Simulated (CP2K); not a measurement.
# C2H5AlF (SMILES [CH2][Al]([CH3])[F]): GFN2-xTB

What is the vertical ionisation energy of C2H5AlF at GFN2-xTB? 

The calculation is run with CP2K 2026.2.

3 further runs of the same task are left out: 2 that didn't finish, 1 set aside as unsound or not needed.

**1. The molecule**

C2H5AlF has 9 atoms, charge 0, and is taken as a doublet. As SMILES, `[CH2][Al]([CH3])[F]`. The coordinates come from a PBE0-D4/def2-TZVP relaxation. This is one conformer, not always the lowest.

Bond lengths: C1–Al2 1.918 Å, Al2–C3 1.939 Å, Al2–F4 1.657 Å, C1–H5 1.088 Å, C1–H6 1.089 Å, C3–H7 1.094 Å, C3–H8 1.094 Å, C3–H9 1.093 Å. Some angles: C1–Al2–C3 125.9°, C1–Al2–F4 116.2°, C3–Al2–F4 117.9°, Al2–C1–H5 124.0°, Al2–C1–H6 123.9°, Al2–C3–H7 111.0°, Al2–C3–H8 110.9°, Al2–C3–H9 112.4°, H5–C1–H6 112.2°, H7–C3–H8 106.5°.

**2. A single-point energy at GFN2-xTB**

molecule.xyz reads:

```xyz
9

C     -0.686400     1.587500    -0.820000
Al    -0.112800    -0.228700    -0.596500
C      0.607100    -1.002300     1.029300
F     -0.253200    -1.209400    -1.924700
H     -1.086800     1.989200    -1.748800
H     -0.649000     2.336800    -0.031000
H     -0.009300    -1.839800     1.370600
H      1.611200    -1.403400     0.860100
H      0.667900    -0.276300     1.843700
```

calc.inp reads:

```
&GLOBAL
    PROJECT_NAME calc
    RUN_TYPE ENERGY
    PRINT_LEVEL MEDIUM
&END

&FORCE_EVAL
    METHOD Quickstep
    &DFT
        CHARGE 0
        MULTIPLICITY 2
        UKS T
        &QS
            METHOD XTB
            EPS_DEFAULT 1.0E-10
            &XTB
                GFN_TYPE TBLITE
                &TBLITE
                    METHOD GFN2
                &END
                CHECK_ATOMIC_CHARGES F
            &END
        &END
        &POISSON
            PERIODIC NONE
            POISSON_SOLVER ANALYTIC
        &END
        &SCF
            SCF_GUESS ATOMIC
            EPS_SCF 1.0E-06
            MAX_SCF 150
            ADDED_MOS 4
            &DIAGONALIZATION
                ALGORITHM STANDARD
            &END
            &MIXING
                METHOD DIRECT_P_MIXING
                ALPHA 0.4
            &END
            &SMEAR ON
                METHOD FERMI_DIRAC
                ELECTRONIC_TEMPERATURE [K] 300
                FIXED_MAGNETIC_MOMENT 1.0
            &END
        &END
        # extra output
        &PRINT
            &MOMENTS
                PERIODIC F
                REFERENCE COM
                MAX_MOMENT 1
            &END
            &MO ON
                ENERGIES T
                OCCUPATION_NUMBERS T
                NDIGITS 6
                &EACH
                    QS_SCF 0
                &END
                ADD_LAST NUMERIC
            &END
            &HIRSHFELD OFF
            &END
        &END
    &END
    &SUBSYS
        # box in angstrom
        &CELL
            ABC [angstrom] 12.7 14.2 13.8
            PERIODIC NONE
        &END
        &TOPOLOGY
            COORD_FILE_NAME molecule.xyz
            COORD_FILE_FORMAT XYZ
            &CENTER_COORDINATES
            &END
        &END
    &END
&END
```

Started as:

```
OMP_NUM_THREADS=1 cp2k.psmp calc.inp > calc.out
```

What it wrote:

```text
CP2K| version string:                                       CP2K version 2026.2
 CP2K| Input file name                                                  calc.inp

 GLOBAL| Basis set file name                                           BASIS_SET
 GLOBAL| Potential file name                                           POTENTIAL
 GLOBAL| Coordinate file name                                       molecule.xyz
 GLOBAL| Method name                                                        CP2K
 GLOBAL| Project name                                                       calc
 GLOBAL| Run type                                                         ENERGY
 GLOBAL| FFT library                                                       FFTW3
 GLOBAL| Diagonalization library                                       ScaLAPACK
 GLOBAL| Global print level                                               MEDIUM
 GLOBAL| Total number of message passing processes                             1
 GLOBAL| Number of threads for this process                                    1
 GLOBAL| CPU model name                                                  UNKNOWN

 CELL| Volume [angstrom^3]:                                          2488.692000
 CELL| Vector a [angstrom]:      12.700     0.000     0.000   |a| =    12.700000
 CELL| Vector b [angstrom]:       0.000    14.200     0.000   |b| =    14.200000
 CELL| Vector c [angstrom]:       0.000     0.000    13.800   |c| =    13.800000
 CELL| Angle (b,c), alpha [degree]:                                    90.000000
 CELL| Angle (a,c), beta  [degree]:                                    90.000000
 CELL| Angle (a,b), gamma [degree]:                                    90.000000
 CELL| Numerically orthorhombic:                                             YES
 CELL| Periodicity                                                          NONE

 GENERATE|  Preliminary Number of Bonds generated:                             0
 GENERATE|  Achieved consistency in connectivity generation.

                  #####   #####        #     #   #     #       #
                 #     # #     #      #    ##### #     #   # #####  ####
                 #     # #           #       #   ###   #       #   #    #
                 #     #  #####     #        #   #  #  #   #   #   ######
                 #   # #       #   #         #   #   # #   #   #   #
                 #    #  #     #  #          #   #  #  # # #   #    #   #
                  #### #  #####  #           #   ###   ##  #   #     ###

                                   GFN2-xTB
                                 Version 0.0

 xTB| Parameter file                                             xTB1_parameters
 xTB| Basis expansion STO-NG                                                   6
 xTB| Basis expansion STO-NG for Hydrogen                                      4
 xTB| Repulsive pair potential accuracy                               0.1000E-09
 xTB| Repulsive enhancement factor                                      0.000000
 xTB| Halogen interaction potential                                            T
 xTB| Halogen interaction potential cutoff radius                         20.000
 xTB| Nonbonded interactions                                                   F
 xTB| vdW potential type:                                              DFTD3(BJ)
 xTB| D3 Dispersion: Parameter                                         dftd3.dat
 xTB| Huckel constants ks kp kd                        1.850     2.250     2.000
 xTB| Huckel constants ksp k2sh                                  2.080     2.850
 xTB| Mataga-Nishimoto exponent                                            2.000
 xTB| Repulsion potential exponent                                         1.500
 xTB| Coordination number scaling kcn(s) kcn(p) kc     0.006    -0.003    -0.005
 xTB| Electronegativity scaling                                           -0.007
 xTB| Halogen potential scaling kxr kx2                          1.300     0.440
 xTB| SCC mixer:                                                       AUTO
 xTB| tblite accuracy:                                                 1.000E+00
 xTB| tblite SCC mixer damping:                                            0.400
 xTB| tblite SCC mixer iterations:                                           250
 xTB| tblite SCC mixer memory:                                               250
 xTB| tblite SCC mixer solver:                                         GVD
 xTB| tblite SCC mixer omega0:                                         1.000E-02
 xTB| tblite SCC mixer min weight:                                     1.000E+00
 xTB| tblite SCC mixer max weight:                                     1.000E+05
 xTB| tblite SCC mixer weight factor:                                  1.000E-02

 ATOMIC KIND INFORMATION

  1. Atomic kind: C                                     Number of atoms:       2

     Orbital Basis Set                                                 C _STO-4G

       Number of orbital shell sets:                                           2
       Number of orbital shells:                                               2
       Number of primitive Cartesian functions:                                8
       Number of Cartesian basis functions:                                    4
       Number of spherical basis functions:                                    4
       Norm type:                                                              3

     AE Potential information for                                         Carbon
       Gaussian exponent of the core charge distribution:               3.373250
       Electronic configuration (s p d ...):                       2   2   0   0

[... 111 lines left out ...]
 Number of occupied orbitals:                                                 12
 Number of molecular orbitals:                                                26

 Spin 2

 Number of electrons:                                                         11
 Number of occupied orbitals:                                                 11
 Number of molecular orbitals:                                                15

 Number of orbital functions:                                                 26
 Number of independent orbital functions:                                     26

 SCF WAVEFUNCTION OPTIMIZATION

  Step     Update method      Time    Convergence         Total energy    Change
  ------------------------------------------------------------------------------
     1 TBLite/Diag 0.40E+00    0.0     0.74858831       -11.4624416061 -1.15E+01
     2 TBLite/Diag 0.40E+00    0.0     0.71512200       -12.3749177897 -9.12E-01
     3 TBLite/Diag 0.40E+00    0.0     0.16166675       -12.6063195585 -2.31E-01
     4 TBLite/Diag 0.40E+00    0.0     0.02895680       -12.6181384061 -1.18E-02
     5 TBLite/Diag 0.40E+00    0.0     0.00524952       -12.6195504872 -1.41E-03
     6 TBLite/Diag 0.40E+00    0.0     0.01285050       -12.6202106149 -6.60E-04
     7 TBLite/Diag 0.40E+00    0.0     0.00569912       -12.6205007704 -2.90E-04
     8 TBLite/Diag 0.40E+00    0.0     0.00292170       -12.6205463119 -4.55E-05
     9 TBLite/Diag 0.40E+00    0.0     0.00118325       -12.6205661569 -1.98E-05
    10 TBLite/Diag 0.40E+00    0.0     0.00046799       -12.6205663527 -1.96E-07
    11 TBLite/Diag 0.40E+00    0.0     0.00026059       -12.6205667682 -4.15E-07
    12 TBLite/Diag 0.40E+00    0.0     0.00004379       -12.6205667786 -1.04E-08
    13 TBLite/Diag 0.40E+00    0.0     0.00001751       -12.6205667817 -3.19E-09
    14 TBLite/Diag 0.40E+00    0.0     0.00001101       -12.6205667822 -4.68E-10
    15 TBLite/Diag 0.40E+00    0.0     0.00000114       -12.6205667822 -3.60E-12
    16 TBLite/Diag 0.40E+00    0.0     0.00000058       -12.6205667822 -5.98E-12

  *** SCF run converged in    16 steps ***

  Core Hamiltonian energy:                                    -12.77433217910022
  Repulsive potential energy:                                   0.12454579840637
  Electrostatic energy:                                         0.04614614029573
  Self-consistent dispersion energy:                           -0.00326364548542
  Non-self consistent dispersion energy:                        0.00000356984077
  Correction for halogen bonding:                               0.00000000000000
  Electronic entropic energy:                                  -0.00000000000038
  Fermi energy:                                                -0.30264157974149

  Total energy:                                               -12.62056678221498
  Total energy (extrapolated to T->0):                        -12.62056678221479

 MULLIKEN POPULATION ANALYSIS

 # Atom  Element  Kind  Atomic population (alpha,beta)   Net charge  Spin moment
      1   C          1           2.627697     1.551737    -0.179435     1.075960
      3   C          1           2.096096     2.115098    -0.211194    -0.019002
      2   Al         2           1.366739     1.293748     0.339514     0.072991
[... 5 lines of this table left out ...]
      9   H          4           0.472183     0.471591     0.056226     0.000592
 # Total charge and spin        12.000000    11.000000     0.000000

 TB_DIPOLE| Dipole type                                             non-periodic
 TB_DIPOLE| Ref. Point [Bohr]      11.29606221      12.41092431      11.91105987
 TB_DIPOLE| Moment [a.u.]           0.09633938       0.43447068       0.69778188
 TB_DIPOLE| Moment [Debye]          0.24487026       1.10431421       1.77358447
 TB_DIPOLE| Derivative [a.u.]       0.00000000       0.00000000       0.00000000

 MO| ALPHA EIGENVALUES AND OCCUPATION NUMBERS
 MO|
 MO|  Index      Eigenvalue [a.u.]        Eigenvalue [eV]             Occupation
 MO|      1              -0.779680             -21.216175               1.000000
 MO|      2              -0.585179             -15.923525               1.000000
 MO|      3              -0.574118             -15.622557               1.000000
[... 22 lines of this table left out ...]
 MO|     26               1.027581              27.961911               0.000000
 MO| Sum:                                                              12.000000
 MO| E(Fermi):           -0.250389 a.u.         -6.813430 eV
 MO| Band gap:            0.154833 a.u.          4.213210 eV

 MO| BETA EIGENVALUES AND OCCUPATION NUMBERS
 MO|
 MO|  Index      Eigenvalue [a.u.]        Eigenvalue [eV]             Occupation
 MO|      1              -0.779787             -21.219091               1.000000
 MO|      2              -0.578414             -15.739435               1.000000
 MO|      3              -0.554648             -15.092752               1.000000
[... 11 lines of this table left out ...]
 MO|     15              -0.054112              -1.472469               0.000000
 MO| Sum:                                                              11.000000
 MO| E(Fermi):           -0.354894 a.u.         -9.657162 eV

 ENERGY| Total FORCE_EVAL ( QS ) energy [hartree]            -12.620566782214985

 MEMORY| Estimated peak process memory [MiB]                                 140

 -------------------------------------------------------------------------------
 ----                             MULTIGRID INFO                            ----
 -------------------------------------------------------------------------------
 total grid count     :           930              cutoff [a.u.]            1.00

 -------------------------------------------------------------------------------
 -                                                                             -
 -                                T I M I N G                                  -
 -                                                                             -
 -------------------------------------------------------------------------------
 SUBROUTINE                       CALLS  ASD         SELF TIME        TOTAL TIME
                                MAXIMUM       AVERAGE  MAXIMUM  AVERAGE  MAXIMUM
 CP2K                                 1  1.0    0.003    0.003    0.063    0.063
 qs_energies                          1  2.0    0.000    0.000    0.055    0.055
 scf_env_do_scf                       1  3.0    0.000    0.000    0.051    0.051
 scf_env_do_scf_inner_loop           16  4.0    0.005    0.005    0.051    0.051
 qs_scf_new_mos                      16  5.0    0.000    0.000    0.035    0.035
 calculate_dm_sparse                 34  6.0    0.000    0.000    0.020    0.020
 cp_dbcsr_plus_fm_fm_t               34  7.0    0.000    0.000    0.020    0.020
 dbcsr_multiply_generic              34  8.0    0.001    0.001    0.015    0.015
 make_m2s                            68  9.0    0.000    0.000    0.008    0.008
 copy_dbcsr_to_fm                    64  6.4    0.000    0.000    0.008    0.008
 qs_ks_update_qs_env                 16  5.0    0.000    0.000    0.008    0.008
 rebuild_ks_matrix                   16  6.0    0.000    0.000    0.007    0.007
 build_tblite_ks_matrix              16  7.0    0.006    0.006    0.007    0.007
 dbcsr_complete_redistribute        131  8.2    0.004    0.004    0.006    0.006
 qs_diis_b_step                      15  6.0    0.000    0.000    0.006    0.006
 -------------------------------------------------------------------------------

 -------------------------------------------------------------------------------
```

Run time: 0.3 s. Hardware: 1 thread of Arm Neoverse V1, shared host.

(Part 1 of 2 ends here.)
